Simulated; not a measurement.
# GaP (oS8 Cmcm): the structure under pressure, part 2 of 3

Aim: for GaP (oS8 Cmcm), follow the structure under pressure.

DFT PBE, scalar-relativistic, plane waves, PAW. Earlier steps stand in the parts before.

**3. Cell and atoms relaxed at 42.7 GPa**

It takes the final geometry of step 2.

The input, input.yaml:

```yaml
crystal:
  lattice:
    - [2.3792119481, -2.4786699297, 0.0]
    - [2.3792119481, 2.4786699297, 0.0]
    - [0.0, 0.0, 4.5922947676]
  atoms:
    - { symbol: Ga, position: [0.3334845617, 0.6665154383, 0.25] }
    - { symbol: Ga, position: [0.6665154383, 0.3334845617, 0.75] }
    - { symbol: P, position: [0.8249676086, 0.1750323914, 0.25] }
    - { symbol: P, position: [0.1750323914, 0.8249676086, 0.75] }
scf:
  occupations: { method: gaussian, width: 0.1 }
output:
  forces: true
  stress: true
  eigenvalues: true
hamiltonian:
  xc: pbe
basis:
  ecutwfc: 500
kpoints:
  mp_grid: { grid: [14, 14, 12] }
relax:
  f_tol: 0.005
  max_steps: 60
  cell: { stress_tol: 0.05, p_target: 42.7 }
```

Run with:

```console
dft run input.yaml --threads 4 --pin off --max-ram 10240MiB --backend cpu --events-out ev --progress --plain --runs-dir out
```

The program printed:

```text
Warning: RAYON_NUM_THREADS=4 ignored (pool sized by the plan → 4); use --threads N
Engine: dft, x86_64-unknown-linux-gnu
Pseudopotentials: kind: paw
Pseudopotential: Ga, paw, valence charge 13, recommended cutoff 420 eV (normal), Ga.paw
Pseudopotential: P, paw, valence charge 5, recommended cutoff 420 eV (normal), P.paw
Functional definition: PBE
  parameter kappa = 0.804
  parameter beta = 0.06672455060314922
  exchange = pbe_x(kappa = kappa, mu = beta*pi^2/3)
  correlation = pbe_c(beta = beta)
Crystal: 4 atoms, lattice volume = 54.164 Å³
Basis set: ecut = 500 eV, 1373 PW (Γ), exchange–correlation on 54×54×72 points (8 copies of the dense FFT grid, shifted against one another)
Bands: 22, of which v1, the nominal top of the filled ones, is band 18 counted from 1 (17 counted from 0)
Symmetry: 8 space group operations
Space group: Cmcm (ITA 63), of the structure as read, at distance tolerance 3.8e-5 Å
k-points: 399 of 2352
Non-local potential: Ga, projectors of the file, l = 0: 2, l = 1: 2, l = 2: 3, l = 3: 1
Non-local potential: P, projectors of the file, l = 0: 2, l = 1: 2, l = 2: 2
PAW form: soft (Blöchl's): semilocal exchange-correlation on the pseudo side does not see the compensation charge
PAW one-centre angular grid: Ga, 590 points (default); XC on 64 Gauss nodes
PAW one-centre angular grid: P, 110 points (default); XC on 64 Gauss nodes
Initial density: superposition of atomic densities (neutral atoms: chi_scale 0, normalization atom), corrected by the library's trained network
Initial wavefunctions: pseudopotential atomic-orbital guess
Functional: x = pbe(κ = 0.804, μ = 0.2195149727645171), c = pbe(β = 0.06672455060314922)
SCF iter   1: F=—  HF=-9076.298342 eV  |F-HF|=—  |Δ(HF+E_count)|=         —  Δρ=2.77e-3  dr2=3.07e-3  ethr=1.77e-3  ⟨swp⟩=5.6  Hψ=40213  notcnv=0
preconditioner: auto → Kerker (q_TF=auto, 2.549 Å⁻¹)  [metal: Δε(μ)=0.017 eV  Ē_g=14.347 eV  σ=0.100 eV  W_gap=0.10  n_scr=16 (ndim 8)  ℏωp=30.3 eV  f_vac=0.000  D(μ)=1.14/eV (n_scr^D=6)]
SCF iter   2: F=—  HF=-9076.297550 eV  |F-HF|=—  |Δ(HF+E_count)|=   7.92e-4  Δρ=1.66e-3  dr2=1.22e-3  ethr=8.53e-6  ⟨swp⟩=2.5  Hψ=18138  notcnv=0
SCF iter   3: F=—  HF=-9076.297328 eV  |F-HF|=—  |Δ(HF+E_count)|=   2.22e-4  Δρ=2.43e-4  dr2=2.87e-5  ethr=3.39e-6  ⟨swp⟩=2.0  Hψ=11771  notcnv=0
SCF iter   4: F=—  HF=-9076.297316 eV  |F-HF|=—  |Δ(HF+E_count)|=   1.12e-5  Δρ=2.04e-4  dr2=9.69e-6  ethr=7.97e-8  ⟨swp⟩=2.0  Hψ=15872  notcnv=0
SCF iter   5: F=—  HF=-9076.297319 eV  |F-HF|=—  |Δ(HF+E_count)|=   2.48e-6  Δρ=9.77e-5  dr2=2.58e-6  ethr=2.69e-8  ⟨swp⟩=2.0  Hψ=15844  notcnv=0
SCF iter   6: F=—  HF=-9076.297317 eV  |F-HF|=—  |Δ(HF+E_count)|=   2.30e-6  Δρ=4.29e-5  dr2=4.73e-7  ethr=7.18e-9  ⟨swp⟩=2.0  Hψ=12801  notcnv=0
SCF iter   7: F=-9076.297316 eV  HF=-9076.297316 eV  |F-HF|=5.87e-8  |Δ(HF+E_count)|=   2.58e-7  Δρ=1.27e-5  dr2=4.36e-8  ethr=2.78e-10  ⟨swp⟩=4.9  Hψ=37633  notcnv=0
SCF 1 converged in 7 iterations: F = -9076.297316 eV  dr2 = 4.36e-8
relax step   1: F+E_penalty+E_count = -9076.29731627 eV  Δ(F+E_penalty+E_count) = +0.000e0 eV  max|allowed force component| = 3.867e-4 eV/Å  Δτ_max = 0.0000 Å  P = +30.697 GPa  Ω = 54.164 Å³  (7 SCF iters, dr2 threshold 1.00e-7 eV, accepted)
Crystal: 4 atoms, lattice volume = 50.854 Å³
Basis set: ecut = 500 eV, 1289 PW (Γ), exchange–correlation on 54×54×72 points (8 copies of the dense FFT grid, shifted against one another)
Initial density: handed on by an earlier stage of this run
Initial wavefunctions: those handed on with the density
iter 1 solved again at ethr=1.40e-5 eV; its pass at ethr=3.10e-3 eV (dr2=5.06e-3 eV) is discarded
SCF iter   1: F=—  HF=-9075.528834 eV  |F-HF|=—  |Δ(HF+E_count)|=         —  Δρ=4.32e-3  dr2=5.17e-3  ethr=1.40e-5  ⟨swp⟩=1.3  Hψ=49875  notcnv=0
preconditioner: auto → Kerker (q_TF=auto, 2.576 Å⁻¹)  [metal: Δε(μ)=0.005 eV  Ē_g=14.593 eV  σ=0.100 eV  W_gap=0.03  n_scr=14 (ndim 8)  ℏωp=31.2 eV  f_vac=0.000  D(μ)=1.11/eV (n_scr^D=6)]
SCF iter   2: F=—  HF=-9075.528232 eV  |F-HF|=—  |Δ(HF+E_count)|=   6.02e-4  Δρ=2.47e-3  dr2=1.71e-3  ethr=1.40e-5  ⟨swp⟩=1.0  Hψ=8778  notcnv=0
SCF iter   3: F=—  HF=-9075.528077 eV  |F-HF|=—  |Δ(HF+E_count)|=   1.55e-4  Δρ=4.29e-4  dr2=6.14e-5  ethr=4.74e-6  ⟨swp⟩=2.8  Hψ=16403  notcnv=0
SCF iter   4: F=—  HF=-9075.528029 eV  |F-HF|=—  |Δ(HF+E_count)|=   4.77e-5  Δρ=2.19e-4  dr2=1.21e-5  ethr=1.71e-7  ⟨swp⟩=2.0  Hψ=15958  notcnv=0
SCF iter   5: F=—  HF=-9075.528035 eV  |F-HF|=—  |Δ(HF+E_count)|=   6.09e-6  Δρ=5.53e-5  dr2=9.75e-7  ethr=3.36e-8  ⟨swp⟩=2.0  Hψ=14973  notcnv=0
SCF iter   6: F=-9075.528035 eV  HF=-9075.528035 eV  |F-HF|=7.89e-9  |Δ(HF+E_count)|=   1.00e-7  Δρ=9.82e-6  dr2=4.32e-8  ethr=1.11e-9  ⟨swp⟩=5.0  Hψ=36520  notcnv=0
SCF 2 converged in 6 iterations: F = -9075.528035 eV  dr2 = 4.32e-8
relax step   2: F+E_penalty+E_count = -9075.52803513 eV  Δ(F+E_penalty+E_count) = +7.693e-1 eV  max|allowed force component| = 1.202e-1 eV/Å  Δτ_max = 0.0337 Å  P = +44.855 GPa  Ω = 50.854 Å³  energy of the carried Pulay correction = +5.159e-4 eV  (6 SCF iters, dr2 threshold 4.00e-7 eV, accepted)
Crystal: 4 atoms, lattice volume = 51.221 Å³
Basis set: ecut = 500 eV, 1297 PW (Γ), exchange–correlation on 54×54×72 points (8 copies of the dense FFT grid, shifted against one another)
iter 1 solved again at ethr=5.93e-7 eV; its pass at ethr=3.10e-3 eV (dr2=2.13e-4 eV) is discarded
SCF iter   1: F=—  HF=-9075.630227 eV  |F-HF|=—  |Δ(HF+E_count)|=         —  Δρ=6.89e-4  dr2=2.06e-4  ethr=5.93e-7  ⟨swp⟩=2.1  Hψ=47590  notcnv=0
preconditioner: auto → Kerker (q_TF=auto, 2.573 Å⁻¹)  [metal: Δε(μ)=0.002 eV  Ē_g=14.594 eV  σ=0.100 eV  W_gap=0.01  n_scr=14 (ndim 8)  ℏωp=31.1 eV  f_vac=0.000  D(μ)=1.11/eV (n_scr^D=6)]
SCF iter   2: F=—  HF=-9075.630186 eV  |F-HF|=—  |Δ(HF+E_count)|=   4.15e-5  Δρ=3.93e-4  dr2=6.83e-5  ethr=5.72e-7  ⟨swp⟩=1.0  Hψ=8778  notcnv=0
SCF iter   3: F=—  HF=-9075.630172 eV  |F-HF|=—  |Δ(HF+E_count)|=   1.44e-5  Δρ=8.18e-5  dr2=2.37e-6  ethr=1.90e-7  ⟨swp⟩=3.0  Hψ=16082  notcnv=0
SCF iter   4: F=—  HF=-9075.630170 eV  |F-HF|=—  |Δ(HF+E_count)|=   1.67e-6  Δρ=4.12e-5  dr2=5.82e-7  ethr=1.11e-9  ⟨swp⟩=7.0  Hψ=48984  notcnv=0
SCF iter   5: F=-9075.630170 eV  HF=-9075.630170 eV  |F-HF|=2.20e-9  |Δ(HF+E_count)|=   7.53e-8  Δρ=1.08e-5  dr2=5.00e-8  ethr=1.11e-9  ⟨swp⟩=4.4  Hψ=34460  notcnv=0
SCF 3 converged in 5 iterations: F = -9075.630170 eV  dr2 = 5.00e-8
relax step   3: F+E_penalty+E_count = -9075.63016994 eV  Δ(F+E_penalty+E_count) = -1.021e-1 eV  max|allowed force component| = 7.783e-2 eV/Å  Δτ_max = 0.0049 Å  P = +42.872 GPa  Ω = 51.221 Å³  energy of the carried Pulay correction = +4.573e-4 eV  (5 SCF iters, dr2 threshold 4.00e-7 eV, accepted)
Crystal: 4 atoms, lattice volume = 51.147 Å³
iter 1 solved again at ethr=3.26e-6 eV; its pass at ethr=3.10e-3 eV (dr2=1.17e-3 eV) is discarded
SCF iter   1: F=—  HF=-9075.614138 eV  |F-HF|=—  |Δ(HF+E_count)|=         —  Δρ=2.43e-3  dr2=1.25e-3  ethr=3.26e-6  ⟨swp⟩=2.8  Hψ=51047  notcnv=0
preconditioner: auto → Kerker (q_TF=auto, 2.573 Å⁻¹)  [metal: Δε(μ)=0.022 eV  Ē_g=14.587 eV  σ=0.100 eV  W_gap=0.13  n_scr=16 (ndim 8)  ℏωp=31.2 eV  f_vac=0.000  D(μ)=1.16/eV (n_scr^D=6)]
SCF iter   2: F=—  HF=-9075.614041 eV  |F-HF|=—  |Δ(HF+E_count)|=   9.66e-5  Δρ=1.37e-3  dr2=4.43e-4  ethr=3.26e-6  ⟨swp⟩=1.0  Hψ=8778  notcnv=0
SCF iter   3: F=—  HF=-9075.614015 eV  |F-HF|=—  |Δ(HF+E_count)|=   2.58e-5  Δρ=1.87e-4  dr2=1.21e-5  ethr=1.23e-6  ⟨swp⟩=2.5  Hψ=16109  notcnv=0
SCF iter   4: F=—  HF=-9075.614009 eV  |F-HF|=—  |Δ(HF+E_count)|=   6.86e-6  Δρ=9.01e-5  dr2=2.82e-6  ethr=3.36e-8  ⟨swp⟩=2.0  Hψ=15955  notcnv=0
SCF iter   5: F=—  HF=-9075.614007 eV  |F-HF|=—  |Δ(HF+E_count)|=   1.45e-6  Δρ=3.23e-5  dr2=4.18e-7  ethr=7.83e-9  ⟨swp⟩=2.0  Hψ=12882  notcnv=0
SCF iter   6: F=-9075.614007 eV  HF=-9075.614007 eV  |F-HF|=9.73e-9  |Δ(HF+E_count)|=   1.04e-7  Δρ=6.73e-6  dr2=1.85e-8  ethr=1.11e-9  ⟨swp⟩=5.0  Hψ=39982  notcnv=0
SCF 4 converged in 6 iterations: F = -9075.614007 eV  dr2 = 1.85e-8
relax step   4: F+E_penalty+E_count = -9075.61400703 eV  Δ(F+E_penalty+E_count) = +1.616e-2 eV  max|allowed force component| = 2.838e-2 eV/Å  Δτ_max = 0.0244 Å  P = +42.660 GPa  Ω = 51.147 Å³  energy of the carried Pulay correction = +4.692e-4 eV  (6 SCF iters, dr2 threshold 4.00e-7 eV, accepted)
Crystal: 4 atoms, lattice volume = 51.074 Å³
iter 1 solved again at ethr=1.24e-6 eV; its pass at ethr=3.10e-3 eV (dr2=4.46e-4 eV) is discarded
SCF iter   1: F=—  HF=-9075.595516 eV  |F-HF|=—  |Δ(HF+E_count)|=         —  Δρ=1.47e-3  dr2=4.59e-4  ethr=1.24e-6  ⟨swp⟩=2.3  Hψ=48372  notcnv=0
preconditioner: auto → Kerker (q_TF=auto, 2.574 Å⁻¹)  [metal: Δε(μ)=0.005 eV  Ē_g=14.586 eV  σ=0.100 eV  W_gap=0.03  n_scr=16 (ndim 8)  ℏωp=31.2 eV  f_vac=0.000  D(μ)=1.20/eV (n_scr^D=6)]
SCF iter   2: F=—  HF=-9075.595482 eV  |F-HF|=—  |Δ(HF+E_count)|=   3.37e-5  Δρ=8.25e-4  dr2=1.59e-4  ethr=1.24e-6  ⟨swp⟩=1.0  Hψ=8778  notcnv=0
SCF iter   3: F=—  HF=-9075.595476 eV  |F-HF|=—  |Δ(HF+E_count)|=   6.54e-6  Δρ=1.25e-4  dr2=5.27e-6  ethr=4.42e-7  ⟨swp⟩=2.5  Hψ=16157  notcnv=0
SCF iter   4: F=—  HF=-9075.595474 eV  |F-HF|=—  |Δ(HF+E_count)|=   2.32e-6  Δρ=5.67e-5  dr2=1.09e-6  ethr=1.46e-8  ⟨swp⟩=2.0  Hψ=15958  notcnv=0
SCF iter   5: F=-9075.595473 eV  HF=-9075.595473 eV  |F-HF|=9.15e-8  |Δ(HF+E_count)|=   4.48e-7  Δρ=1.87e-5  dr2=1.29e-7  ethr=1.11e-9  ⟨swp⟩=5.1  Hψ=40561  notcnv=0
SCF 5 converged in 5 iterations: F = -9075.595473 eV  dr2 = 1.29e-7
relax step   5: F+E_penalty+E_count = -9075.59547305 eV  Δ(F+E_penalty+E_count) = +1.853e-2 eV  max|allowed force component| = 1.267e-2 eV/Å  Δτ_max = 0.0155 Å  P = +42.632 GPa  Ω = 51.074 Å³  energy of the carried Pulay correction = +4.806e-4 eV  (5 SCF iters, dr2 threshold 4.00e-7 eV, accepted)
Crystal: 4 atoms, lattice volume = 51.037 Å³
iter 1 solved again at ethr=1.24e-7 eV; its pass at ethr=3.10e-3 eV (dr2=4.46e-5 eV) is discarded
SCF iter   1: F=—  HF=-9075.585689 eV  |F-HF|=—  |Δ(HF+E_count)|=         —  Δρ=3.23e-4  dr2=4.76e-5  ethr=1.24e-7  ⟨swp⟩=2.6  Hψ=47409  notcnv=0
preconditioner: auto → Kerker (q_TF=auto, 2.574 Å⁻¹)  [metal: Δε(μ)=0.002 eV  Ē_g=14.584 eV  σ=0.100 eV  W_gap=0.01  n_scr=16 (ndim 8)  ℏωp=31.2 eV  f_vac=0.000  D(μ)=1.20/eV (n_scr^D=6)]
SCF iter   2: F=—  HF=-9075.585682 eV  |F-HF|=—  |Δ(HF+E_count)|=   7.50e-6  Δρ=1.99e-4  dr2=1.87e-5  ethr=1.24e-7  ⟨swp⟩=1.0  Hψ=8785  notcnv=0
SCF iter   3: F=—  HF=-9075.585678 eV  |F-HF|=—  |Δ(HF+E_count)|=   3.69e-6  Δρ=2.14e-5  dr2=1.33e-7  ethr=5.20e-8  ⟨swp⟩=2.0  Hψ=11451  notcnv=0
SCF iter   4: F=—  HF=-9075.585678 eV  |F-HF|=—  |Δ(HF+E_count)|=   4.60e-8  Δρ=8.10e-6  dr2=2.27e-8  ethr=1.70e-10  ⟨swp⟩=5.9  Hψ=43511  notcnv=0
SCF iter   5: F=-9075.585678 eV  HF=-9075.585678 eV  |F-HF|=1.35e-10  |Δ(HF+E_count)|=   2.90e-8  Δρ=2.90e-6  dr2=2.62e-9  ethr=6.31e-11  ⟨swp⟩=4.0  Hψ=32262  notcnv=0
SCF 6 converged in 5 iterations: F = -9075.585678 eV  dr2 = 2.62e-9
relax step   6: F+E_penalty+E_count = -9075.58567806 eV  Δ(F+E_penalty+E_count) = +9.795e-3 eV  max|allowed force component| = 1.499e-3 eV/Å  Δτ_max = 0.0047 Å  P = +42.712 GPa  Ω = 51.037 Å³  energy of the carried Pulay correction = +4.865e-4 eV  (5 SCF iters, dr2 threshold 6.12e-8 eV, accepted)
Basis set: ecut = 500 eV, 1297 PW (Γ), exchange–correlation on 50×50×72 points (8 copies of the dense FFT grid, shifted against one another)
Initial wavefunctions: pseudopotential atomic-orbital guess (no wavefunctions were taken with the density)
iter 1 solved again at ethr=1.30e-8 eV; its pass at ethr=3.10e-3 eV (dr2=4.68e-6 eV) is discarded
SCF iter   1: F=—  HF=-9075.585282 eV  |F-HF|=—  |Δ(HF+E_count)|=         —  Δρ=5.13e-5  dr2=3.91e-7  ethr=1.30e-8  ⟨swp⟩=3.2  Hψ=66715  notcnv=0
SCF iter   2: F=—  HF=-9075.585283 eV  |F-HF|=—  |Δ(HF+E_count)|=   5.96e-7  Δρ=4.47e-5  dr2=4.19e-7  ethr=1.09e-9  ⟨swp⟩=2.1  Hψ=13639  notcnv=0
SCF iter   3: F=—  HF=-9075.585283 eV  |F-HF|=—  |Δ(HF+E_count)|=   7.17e-8  Δρ=7.62e-6  dr2=1.08e-8  ethr=1.09e-9  ⟨swp⟩=2.1  Hψ=14922  notcnv=0
SCF iter   4: F=—  HF=-9075.585283 eV  |F-HF|=—  |Δ(HF+E_count)|=   4.93e-8  Δρ=2.19e-6  dr2=1.50e-9  ethr=3.01e-11  ⟨swp⟩=2.0  Hψ=15983  notcnv=0
SCF iter   5: F=—  HF=-9075.585283 eV  |F-HF|=—  |Δ(HF+E_count)|=   5.07e-9  Δρ=4.46e-7  dr2=7.45e-11  ethr=4.18e-12  ⟨swp⟩=2.0  Hψ=15973  notcnv=0
SCF iter   6: F=-9075.585283 eV  HF=-9075.585283 eV  |F-HF|=3.64e-12  |Δ(HF+E_count)|=  1.27e-11  Δρ=7.35e-8  dr2=2.74e-12  ethr=1.00e-12  ⟨swp⟩=4.1  Hψ=32130  notcnv=0
SCF 7 converged in 6 iterations: F = -9075.585283 eV  dr2 = 2.74e-12
relax step   7: F+E_penalty+E_count = -9075.58528293 eV  Δ(F+E_penalty+E_count) = +3.951e-4 eV  max|allowed force component| = 1.489e-3 eV/Å  Δτ_max = 0.0000 Å  P = +42.703 GPa  Ω = 51.037 Å³  stress off target by 3.30e-2 GPa  SCF on the basis re-selected at this cell (its energy is not comparable with the rows above)  (6 SCF iters)
basis re-selected at this cell: Δ(F+E_penalty+E_count) = +3.951e-4 eV, ΔP = -0.009 GPa vs the last step (what re-selecting the basis moved, of the pressure what is left beyond the Pulay correction that the steps carried, after the strain that the cell walked since its last selection, with what the two solves' SCF thresholds leave and, on support functions, any second-order correction that the steps lacked; it is no measure of the basis error at this ecutwfc). The dense FFT grid was sized anew with the basis: this SCF ran on 25×25×36 points, the steps before it on 27×27×36, so part of this shift can come from that change (see relax.cell in the input reference). This SCF's stress stands 3.30e-2 GPa from its target on what of the cell is left free (relax.cell.stress_tol is 5.00e-2 GPa) and its largest allowed force component is 1.49e-3 eV/Å (relax.f_tol is 5.00e-3 eV/Å): within both
SCF converged after 6 iterations
Free energy (F): -9075.585283 eV
Harris-Foulkes:  -9075.585283 eV  (|F-HF|=3.64e-12)
Internal energy: -9075.579292 eV  (E = F + TS)
E sigma→0 (E₀):  -9075.582287 eV
Entropy (-TS):   -0.005991 eV (-1.498 meV/atom)
Fermi energy:    14.586182 eV
--- Per-component energies (eV) ---
  E_band       = 109.779969
  E_kinetic    = 391.296536
  E_local      = -3538.825433  (includes V_loc(G=0)·N_el)
  E_nonlocal   = 918.848024
  E_hartree    = 1711.244252
  E_xc         = -270.776430
  E_vxc        = -250.423641  (∫ρ·V_xc dr)
  E_paw        = -5114.488915  (= ΣΔE_a)
  E_vpaw       = -833.604011  (= ΣTr[D̂ρ^β])
  E_aug_tail   = -0.000076  (compensation charges beyond the density's cutoff)
  E_ewald      = -3172.877250
  E_smearing   = -0.005991  (= −TS)
  E_closure    = -0.000000  (closes the sum)
  Σ components = -9075.585283   (vs F -9075.585283, Δ=0.00e0)
--- Forces (eV/Å), atoms counted from 1 ---
  atom   1  Ga     0.00000000    -0.00148851     0.00000000
  atom   2  Ga     0.00000000     0.00148851     0.00000000
  atom   3  P      0.00000000    -0.00023581     0.00000000
  atom   4  P      0.00000000     0.00023581     0.00000000
  max |Σ_I F_I| component: 0.00e0 eV/Å
--- Stress (GPa, compression-positive) ---
       42.706164       0.000000       0.000000
        0.000000      42.669224       0.000000
        0.000000       0.000000      42.733004
  P = ⅓ Tr σ = 42.7028 GPa (427.028 kbar)
--- Band table (eV; the first three rows and the last of 399) ---
  k-point 0: bands = ["-1.8609", "-1.3080", "-0.9996", "-0.9608", "-0.9385", "-0.8840", "-0.8712", "-0.8174", "-0.7823", "-0.7805", "-0.7244", "4.8571", "6.3538", "10.1831", "10.4482", "10.7638", "12.2225", "15.3794", "16.2764", "17.6778", "18.3379", "18.7159"]
  k-point 1: bands = ["-1.8141", "-1.3090", "-0.9908", "-0.9638", "-0.9417", "-0.8913", "-0.8690", "-0.8220", "-0.7782", "-0.7742", "-0.7198", "4.2696", "6.9884", "10.2213", "10.5251", "10.7964", "12.2173", "15.0413", "15.9204", "18.0325", "18.1808", "19.1367"]
  k-point 2: bands = ["-1.6791", "-1.3102", "-0.9677", "-0.9668", "-0.9496", "-0.9084", "-0.8619", "-0.8304", "-0.7676", "-0.7601", "-0.7114", "3.3324", "8.0392", "10.3327", "10.7790", "10.8921", "12.1961", "14.3644", "15.2231", "17.8339", "18.7075", "19.3574"]
  k-point 398: bands = ["-1.3134", "-1.3134", "-1.0379", "-1.0379", "-0.8462", "-0.8462", "-0.7459", "-0.7459", "-0.7204", "-0.7204", "4.5767", "4.5767", "6.6544", "6.6544", "7.9100", "7.9100", "7.9363", "7.9363", "17.9350", "17.9350", "21.0057", "21.0057"]
--- Relaxed structure (6 steps of the walk, 6 accepted, 1 SCFs on fresh bases) ---
  F+E_penalty+E_count = -9075.58528293 eV   max|allowed force component| = 1.489e-3 eV/Å   (the final SCF, on the basis selected at the relaxed cell)
  cell:  # Å, volume = 51.0366 Å³
    - [2.3373534207160693, -2.442592877723217, 0.0]
    - [2.3373534207160693, 2.442592877723217, 0.0]
    - [0.0, 0.0, 4.469677466071574]
  atoms:
    - { symbol: Ga, position: [0.34697021742286394, 0.6530297825771361, 0.25] }
    - { symbol: Ga, position: [0.6530297825771361, 0.34697021742286394, 0.7500000000000001] }
    - { symbol: P, position: [0.8417560249362841, 0.15824397506371596, 0.25] }
    - { symbol: P, position: [0.15824397506371596, 0.8417560249362841, 0.7500000000000001] }
```

It took 28 s on 4 threads of AMD EPYC 9R45 (Zen 5), shared host; peak memory 0.83 GiB.

The steps of the relaxation:

| step | energy from step 1 (eV/cell) | largest force component (eV/Å) | pressure (GPa) | volume (Å³) |
| --- | --- | --- | --- | --- |
| 1 | 0.0000 | 0.0004 | 30.70 | 54.16 |
| 2 | 0.7693 | 0.1202 | 44.85 | 50.85 |
| 3 | 0.6671 | 0.0778 | 42.87 | 51.22 |
| 4 | 0.6833 | 0.0284 | 42.66 | 51.15 |
| 5 | 0.7018 | 0.0127 | 42.63 | 51.07 |
| 6 | 0.7116 | 0.0015 | 42.71 | 51.04 |
| 7 | 0.7120 | 0.0015 | 42.70 | 51.04 |

Step 1 is the start. Step 7 repeats the geometry before it on a plane-wave basis chosen anew for that cell, so its energy need not be comparable with the rows above.

Lengths and angles in the start's conventional setting:

«Before» is this run's own start.

|  | before | after | change |
| --- | --- | --- | --- |
| a (Å) | 4.758 | 4.675 | -1.8 % |
| b (Å) | 4.957 | 4.885 | -1.5 % |
| c (Å) | 4.592 | 4.470 | -2.7 % |
| volume (Å³/atom) | 13.54 | 12.76 | -5.8 % |
| shortest distance (Å) | 2.380 | 2.337 | -1.8 % |
| space group (0.01 Å) | Cmcm | Cmcm | same |

Forces and stress were held to the start's 8 operations: a distortion of lower symmetry was not tested.

(Continued in part 3 of 3.)
